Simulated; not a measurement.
# NbSn2Te3: a closer look at a trial structure

Aim: for this structure of NbSn2Te3, see whether it has a gap, which orbitals make up the states near it and how charge is shared, tighten the relaxation and test it by its phonons.

Method: DFT PBE, scalar-relativistic, plane waves, PAW.

3 further runs of the same task are left out: 2 that didn't finish, 1 set aside as unsound or not needed. Runs told in other sessions of the task aren't counted.

### Step 1. The system as given

It takes space group P-3m1 (No. 164, trigonal). Conventional cell: a = 3.791 Å, b = 3.791 Å, c = 14.049 Å, α = 90.00°, β = 90.00°, γ = 120.00°. Around Nb (site symmetry -3m) lie 6 Te at 2.83 Å. Sn (site symmetry 3m) is surrounded by 3 Te at 3.09 Å. Te (site symmetry 3m) is surrounded by 3 Nb at 2.83 Å. Te (site symmetry -3m) has 6 Sn at 3.09 Å in its first shell of neighbours.

Coordinates:

```cif
data_structure
_symmetry_space_group_name_H-M 'P-3m1'
_symmetry_Int_Tables_number 164
_cell_length_a 3.7910
_cell_length_b 3.7910
_cell_length_c 14.0494
_cell_angle_alpha 90.000
_cell_angle_beta 90.000
_cell_angle_gamma 120.000
_cell_volume 174.86
loop_
_atom_site_label
_atom_site_type_symbol
_atom_site_symmetry_multiplicity
_atom_site_Wyckoff_symbol
_atom_site_fract_x
_atom_site_fract_y
_atom_site_fract_z
_atom_site_occupancy
Nb1 Nb 1 a 0.00000 0.00000 0.00000 1
Sn1 Sn 2 d 0.33333 0.66667 0.34515 1
Te1 Te 2 d 0.33333 0.66667 0.87176 1
Te2 Te 1 b 0.00000 0.00000 0.50000 1
```

It is the end of an earlier relaxation with the same method, from a generated guess; it needn't be the stable form of this composition. At a tolerance of 0.05 Å it has space group P-3m1 (No. 164); it has 29.14 Å³/atom, an uncorrected energy of -0.16 eV/atom over the elements.

### Step 2. Electronic structure at the relaxed geometry

Input file input.yaml:

```yaml
crystal:
  lattice:
    - [3.7909765844, 0.0, 0.0]
    - [-1.8954882922, 3.2830820272, 0.0]
    - [0.0, 0.0, 14.0493763955]
  atoms:
    - { symbol: Nb, position: [0.0, 0.0, 0.0] }
    - { symbol: Sn, position: [0.3333333333, 0.6666666667, 0.3451516428] }
    - { symbol: Sn, position: [0.6666666667, 0.3333333333, 0.6548483572] }
    - { symbol: Te, position: [0.3333333333, 0.6666666667, 0.8717571722] }
    - { symbol: Te, position: [0.6666666667, 0.3333333333, 0.1282428278] }
    - { symbol: Te, position: [0.0, 0.0, 0.5] }
basis:
  ecutwfc: 420
kpoints:
  mp_grid: { grid: [12, 12, 4] }
  band_path:
    path:
      - [[0.0, 0.0, 0.0], [0.5, 0.0, 0.0], [0.33333333, 0.33333333, 0.0], [0.0, 0.0, 0.0], [0.0, 0.0, 0.5], [0.5, 0.0, 0.5], [0.33333333, 0.33333333, 0.5], [0.0, 0.0, 0.5]]
      - [[0.5, 0.0, 0.5], [0.5, 0.0, 0.0]]
      - [[0.33333333, 0.33333333, 0.5], [0.33333333, 0.33333333, 0.0]]
    npoints: 14
hamiltonian:
  xc: pbe
scf:
  occupations: { method: gaussian, width: 0.1 }
  n_extra_bands: 15
output:
  forces: true
  stress: true
  eigenvalues: true
  populations: true
  dos: { projected: true, de: 0.02, nscf_kmesh: { grid: [15, 15, 5] } }
  bader: true
  write_density: true
  write_potential: true
  elf: true
  volumetric_format: npy
```

Started as:

```bash
$ dft run input.yaml --threads 1 --pin off --max-ram 2560MiB --backend cpu --events-out ev --progress --plain --runs-dir out
```

Log:

```text
Warning: RAYON_NUM_THREADS=1 ignored (pool sized by the plan → 1); use --threads N
scf.n_extra_bands = 15 over 45 filled bands (N_el = 89.0): the run solves 60 bands
Engine: dft, aarch64-unknown-linux-gnu
Pseudopotentials: kind: paw
Pseudopotential: Nb, paw, valence charge 13, recommended cutoff 420 eV (normal), Nb.paw
Pseudopotential: Sn, paw, valence charge 14, recommended cutoff 420 eV (normal), Sn.paw
Pseudopotential: Te, paw, valence charge 16, recommended cutoff 420 eV (normal), Te.paw
Functional definition: PBE
  parameter kappa = 0.804
  parameter beta = 0.06672455060314922
  exchange = pbe_x(kappa = kappa, mu = beta*pi^2/3)
  correlation = pbe_c(beta = beta)
Crystal: 6 atoms, lattice volume = 174.860 Å³
Basis set: ecut = 420 eV, 3431 PW (Γ), exchange–correlation on 54×54×192 points (8 copies of the dense FFT grid, shifted against one another)
Bands: 60, of which v1, the nominal top of the filled ones, is band 45 counted from 1 (44 counted from 0)
Symmetry: 12 space group operations
Space group: P-3m1 (ITA 164), of the structure as read, at distance tolerance 5.6e-5 Å
k-points: 69 of 576
Non-local potential: Nb, projectors of the file, l = 0: 3, l = 1: 2, l = 2: 2, l = 3: 1
Non-local potential: Sn, projectors of the file, l = 0: 2, l = 1: 2, l = 2: 2, l = 3: 2
Non-local potential: Te, projectors of the file, l = 0: 2, l = 1: 2, l = 2: 2, l = 3: 2
PAW form: soft (Blöchl's): semilocal exchange-correlation on the pseudo side does not see the compensation charge
PAW one-centre angular grid: Nb, 590 points (default); XC on 64 Gauss nodes
PAW one-centre angular grid: Sn, 590 points (default); XC on 64 Gauss nodes
PAW one-centre angular grid: Te, 590 points (default); XC on 64 Gauss nodes
Initial density: superposition of atomic densities (neutral atoms: chi_scale 0, normalization atom), corrected by the library's trained network
Initial wavefunctions: pseudopotential atomic-orbital guess
Functional: x = pbe(κ = 0.804, μ = 0.2195149727645171), c = pbe(β = 0.06672455060314922)
SCF iter   1: F=—  HF=-37541.554172 eV  |F-HF|=—  |Δ(HF+E_count)|=         —  Δρ=2.07e-3  dr2=1.26e-2  ethr=1.77e-3  ⟨swp⟩=8.2  Hψ=18166  notcnv=0  defer=115
preconditioner: auto → Kerker (q_TF=auto, 2.438 Å⁻¹)  [metal: Δε(μ)=0.010 eV  Ē_g=8.733 eV  σ=0.100 eV  W_gap=0.06  n_scr=52 (ndim 8)  ℏωp=15.6 eV  f_vac=0.006  D(μ)=4.12/eV (n_scr^D=26)]
SCF iter   2: F=—  HF=-37541.554535 eV  |F-HF|=—  |Δ(HF+E_count)|=   3.63e-4  Δρ=1.28e-3  dr2=8.46e-3  ethr=1.42e-5  ⟨swp⟩=2.0  Hψ=6260  notcnv=0  defer=136
SCF iter   3: F=—  HF=-37541.554081 eV  |F-HF|=—  |Δ(HF+E_count)|=   4.54e-4  Δρ=2.97e-4  dr2=1.77e-3  ethr=9.50e-6  ⟨swp⟩=2.0  Hψ=3941  notcnv=0  defer=136
SCF iter   4: F=—  HF=-37541.553994 eV  |F-HF|=—  |Δ(HF+E_count)|=   8.71e-5  Δρ=1.22e-4  dr2=3.42e-4  ethr=1.98e-6  ⟨swp⟩=1.1  Hψ=3585  notcnv=0  defer=136
SCF iter   5: F=—  HF=-37541.553974 eV  |F-HF|=—  |Δ(HF+E_count)|=   2.02e-5  Δρ=4.83e-5  dr2=3.31e-5  ethr=3.84e-7  ⟨swp⟩=1.8  Hψ=3745  notcnv=0  defer=136
SCF iter   6: F=—  HF=-37541.553973 eV  |F-HF|=—  |Δ(HF+E_count)|=   4.79e-7  Δρ=2.18e-5  dr2=4.13e-6  ethr=3.72e-8  ⟨swp⟩=2.1  Hψ=4485  notcnv=0  defer=136
SCF iter   7: F=—  HF=-37541.553973 eV  |F-HF|=—  |Δ(HF+E_count)|=   3.30e-7  Δρ=7.68e-6  dr2=5.04e-7  ethr=4.65e-9  ⟨swp⟩=2.1  Hψ=4942  notcnv=0  defer=136
SCF iter   8: F=-37541.553973 eV  HF=-37541.553973 eV  |F-HF|=1.59e-8  |Δ(HF+E_count)|=   1.33e-8  Δρ=2.95e-6  dr2=4.48e-8  ethr=1.12e-10  ⟨swp⟩=16.5  Hψ=31678  notcnv=0
SCF 1 converged in 8 iterations: F = -37541.553973 eV  dr2 = 4.48e-8
NSCF: frozen V_eff on 129 k-points
NSCF: frozen V_eff on 119 k-points
SCF converged after 8 iterations
Free energy (F): -37541.553973 eV
Harris-Foulkes:  -37541.553973 eV  (|F-HF|=1.59e-8)
Internal energy: -37541.533237 eV  (E = F + TS)
E sigma→0 (E₀):  -37541.543605 eV
Entropy (-TS):   -0.020735 eV (-3.456 meV/atom)
Fermi energy:    10.392164 eV
--- Per-component energies (eV) ---
  E_band       = -1062.849246
  E_kinetic    = 1303.987789
  E_local      = -6708.909292  (includes V_loc(G=0)·N_el)
  E_nonlocal   = -875.898271
  E_hartree    = 3942.451628
  E_xc         = -1313.197721
  E_vxc        = -716.504765  (∫ρ·V_xc dr)
  E_paw        = -25328.586060  (= ΣΔE_a)
  E_vpaw       = -1950.425188  (= ΣTr[D̂ρ^β])
  E_aug_tail   = -0.000533  (compensation charges beyond the density's cutoff)
  E_ewald      = -8561.380777
  E_smearing   = -0.020735  (= −TS)
  E_closure    = 0.000000  (closes the sum)
  Σ components = -37541.553973   (vs F -37541.553973, Δ=0.00e0)
--- Forces (eV/Å), atoms counted from 1 ---
  atom   1  Nb     0.00000000     0.00000000     0.00000000
  atom   2  Sn     0.00000000    -0.00000000    -0.00152858
  atom   3  Sn     0.00000000     0.00000000     0.00152858
  atom   4  Te    -0.00000000    -0.00000000     0.00384196
  atom   5  Te     0.00000000     0.00000000    -0.00384196
  atom   6  Te     0.00000000     0.00000000     0.00000000
  max |Σ_I F_I| component: 3.47e-18 eV/Å
--- Stress (GPa, compression-positive) ---
        0.001761      -0.000000       0.000000
       -0.000000       0.001761       0.000000
        0.000000       0.000000      -0.005703
  P = ⅓ Tr σ = -0.0007 GPa (-0.007 kbar)
--- Band table (eV; the first three rows and the last of 69) ---
  k-point 0: bands = ["-45.0630", "-26.6245", "-26.5990", "-26.5990", "-26.5304", "-26.5304", "-26.4118", "-26.4118", "-26.4085", "-26.4085", "-26.3897", "-26.3897", "-26.3892", "-26.3892", "-26.3797", "-26.3789", "-21.1169", "-21.1169", "-21.0729", "-11.2616", "-11.2587", "-11.2485", "-11.2485", "-11.2470", "-11.2470", "-11.2321", "-11.2321", "-11.2319", "-11.2319", "-2.5273", "-1.9525", "-1.2271", "1.4824", "3.3777", "5.9338", "6.8663", "8.1053", "8.1053", "10.0003", "10.2086", "10.3609", "10.3609", "10.3635", "10.3635", "10.9170", "10.9170", "12.5273", "13.5551", "13.5551", "14.0875", "14.0875", "14.8853", "14.8853", "14.9273", "15.3671", "15.4359", "17.3006", "17.8555", "18.1626", "18.1626"]
  k-point 1: bands = ["-45.0630", "-26.6245", "-26.5990", "-26.5990", "-26.5304", "-26.5304", "-26.4118", "-26.4118", "-26.4085", "-26.4085", "-26.3897", "-26.3897", "-26.3892", "-26.3892", "-26.3797", "-26.3789", "-21.1169", "-21.1169", "-21.0729", "-11.2616", "-11.2587", "-11.2485", "-11.2485", "-11.2470", "-11.2470", "-11.2321", "-11.2321", "-11.2320", "-11.2320", "-2.5248", "-1.9618", "-1.2154", "1.4511", "3.4825", "5.5532", "7.4174", "8.1053", "8.1053", "9.2799", "10.3591", "10.3591", "10.3659", "10.3659", "10.6285", "10.9158", "10.9158", "12.6742", "13.5956", "13.5956", "14.0110", "14.0110", "14.7529", "14.9321", "14.9321", "15.3681", "15.6041", "16.9304", "18.0041", "18.0041", "18.1093"]
  k-point 2: bands = ["-45.0630", "-26.6245", "-26.5990", "-26.5990", "-26.5304", "-26.5304", "-26.4118", "-26.4118", "-26.4085", "-26.4085", "-26.3897", "-26.3897", "-26.3892", "-26.3892", "-26.3797", "-26.3789", "-21.1169", "-21.1169", "-21.0729", "-11.2616", "-11.2587", "-11.2485", "-11.2485", "-11.2470", "-11.2470", "-11.2321", "-11.2321", "-11.2320", "-11.2320", "-2.5223", "-1.9710", "-1.2038", "1.4211", "3.6008", "5.2775", "8.1053", "8.1053", "8.2367", "8.4353", "10.3581", "10.3581", "10.3675", "10.3675", "10.7830", "10.9145", "10.9145", "12.8382", "13.6530", "13.6530", "13.9220", "13.9220", "14.5969", "14.9746", "14.9746", "15.3692", "15.7693", "16.6479", "17.9372", "17.9372", "18.1742"]
  k-point 68: bands = ["-45.0566", "-26.6199", "-26.6012", "-26.6012", "-26.5257", "-26.5257", "-26.4110", "-26.4064", "-26.4064", "-26.4042", "-26.3908", "-26.3908", "-26.3895", "-26.3893", "-26.3746", "-26.3746", "-21.1847", "-21.1847", "-21.0392", "-11.2585", "-11.2516", "-11.2488", "-11.2488", "-11.2319", "-11.2319", "-11.2236", "-11.2235", "-11.2221", "-11.2221", "-0.4656", "-0.2941", "-0.2941", "3.7220", "3.7220", "6.0347", "6.1568", "6.1568", "6.5319", "6.8810", "6.8810", "7.3212", "7.6485", "7.6485", "9.8334", "9.8334", "10.2072", "11.3311", "11.6315", "11.6315", "12.4594", "12.4594", "12.4632", "14.4127", "14.4127", "16.0128", "16.8357", "16.8357", "17.1321", "18.8290", "18.8290"]
--- Löwdin populations: 6 sites ---
  site symbol       q [e]
     0     Nb     12.9472
     1     Sn     13.9702
     2     Sn     13.9702
     3     Te     15.9589
     4     Te     15.9589
     5     Te     15.9155
  spilling = 0.003136 (of n_electrons = 89.000000)
--- Bader charges: 6 sites ---
  site symbol  charge [e]  shift [e]
     0     Nb      1.1000     0.0003
     1     Sn      0.3821     0.0000
     2     Sn      0.3821     0.0000
     3     Te     -0.6490     0.0002
     4     Te     -0.6490     0.0002
     5     Te     -0.5662     0.0000
  estimated error of the sums over rays = 3.9e-4 e
```

Run time: 4.8 min. Hardware: 1 thread of Arm Neoverse N1, shared host; peak memory 1 GiB.

Per atom:

```
atom  Löwdin electrons  Bader charge (e)  Bader volume (Å³)
 Nb1             12.95             +1.10               16.8
 Sn2             13.97             +0.38               29.9
 Sn3             13.97             +0.38               29.9
 Te4             15.96             -0.65               33.8
 Te5             15.96             -0.65               33.8
 Te6             15.92             -0.57               30.7
```

The Löwdin counts miss 0.28 of the 89 electrons, which the atomic orbitals do not span, so they are no charges.

bands.tsv at the labelled points (eV, zero at the Fermi level; the bands nearest the Fermi level):

```tsv
point	band 42	band 43	band 44	band 45	band 46	band 47	band 48	band 49
Γ	-0.03	-0.03	-0.03	0.53	0.53	2.13	3.16	3.16
M	-1.64	-1.53	-1.00	-0.97	0.76	1.14	1.22	1.81
K	-2.87	-2.87	-0.38	-0.38	-0.34	0.83	0.83	0.94
Γ	-0.03	-0.03	-0.03	0.53	0.53	2.13	3.16	3.16
A	-0.03	-0.03	0.39	0.52	0.52	2.45	3.26	3.26
L	-1.70	-1.41	-1.04	-0.82	1.02	1.12	1.22	1.73
H	-2.74	-2.74	-0.56	-0.56	-0.18	0.94	1.24	1.24
A	-0.03	-0.03	0.39	0.52	0.52	2.45	3.26	3.26
L	-1.70	-1.41	-1.04	-0.82	1.02	1.12	1.22	1.73
M	-1.64	-1.53	-1.00	-0.97	0.76	1.14	1.22	1.81
H	-2.74	-2.74	-0.56	-0.56	-0.18	0.94	1.24	1.24
K	-2.87	-2.87	-0.38	-0.38	-0.34	0.83	0.83	0.94
```

Counts of states by energy window (eV from the Fermi level), total and by projection:

```
from  to  total  Nb 4d  Sn 5s  Sn 5p  Te 5p
  -8  -7   1.26   0.00   0.81   0.09   0.34
  -7  -6   2.20   0.01   1.48   0.15   0.35
  -6  -5   0.29   0.05   0.01   0.02   0.17
  -5  -4   3.72   0.46   0.12   0.54   2.32
  -4  -3   4.09   0.61   0.23   0.63   2.43
  -3  -2   5.73   1.32   0.32   0.61   3.27
  -2  -1   3.59   0.52   0.14   0.63   2.14
  -1   0   3.64   1.18   0.11   1.12   1.07
   0   1   3.58   1.25   0.07   1.29   0.73
   1   2   5.15   2.22   0.06   1.56   0.97
   2   3   3.83   0.85   0.05   1.46   1.05
   3   4   4.10   0.75   0.03   1.44   1.15
   4   5   3.35   0.21   0.03   1.35   0.70
   5   6   3.07   0.06   0.00   0.13   0.25
```

Below -8 eV lie 64 or so more states.

Density in a lattice plane of the grid's cell (edges 3.79 and 14.05 Å, at 0.000 of the third edge), which holds Nb and Te.

Ten even steps from '0' (0.02 e/Å³) to '9' (16.92 e/Å³):
```
100000
000000
000000
000000
000000
000000
000000
000000
100000
910001
100000
000000
000000
000000
000000
000000
000000
000000
100000
210001
```
Columns run along the first of these edges and rows up along the second, over one cell in 6 and 20 even steps from the bottom left corner. Atoms in the plane (fractional): Nb at (0.00, 0.00), Te at (0.00, 0.50).

ELF in the same plane.

Values, 12 rows by 6 columns:
```
0.15 0.23 0.59 0.60 0.59 0.23
0.07 0.22 0.59 0.62 0.59 0.22
0.02 0.06 0.14 0.18 0.14 0.06
0.11 0.24 0.38 0.36 0.38 0.24
0.46 0.52 0.36 0.25 0.36 0.52
0.24 0.28 0.59 0.14 0.59 0.28
0.46 0.52 0.36 0.25 0.36 0.52
0.11 0.24 0.38 0.36 0.38 0.24
0.02 0.06 0.14 0.18 0.14 0.06
0.07 0.22 0.59 0.62 0.59 0.22
0.15 0.23 0.59 0.60 0.59 0.23
0.04 0.75 0.13 0.31 0.13 0.75
```
Columns run along the first of these edges and rows up along the second, over one cell in 6 and 12 even steps from the bottom left corner. Atoms in the plane (fractional): Nb at (0.00, 0.00), Te at (0.00, 0.50).

Both are smooth fields of the valence electrons: close to the nuclei they are not physical.

Outside the cores ELF peaks at 0.72 beside Te, off the lines to its neighbours, 1.4 Å from Te; 0.66 on the Te–Nb line, 1.2 Å from Te; 0.64 on the Te–Sn line, 1.2 Å from Te.

(Continued in part 2 of 3.)
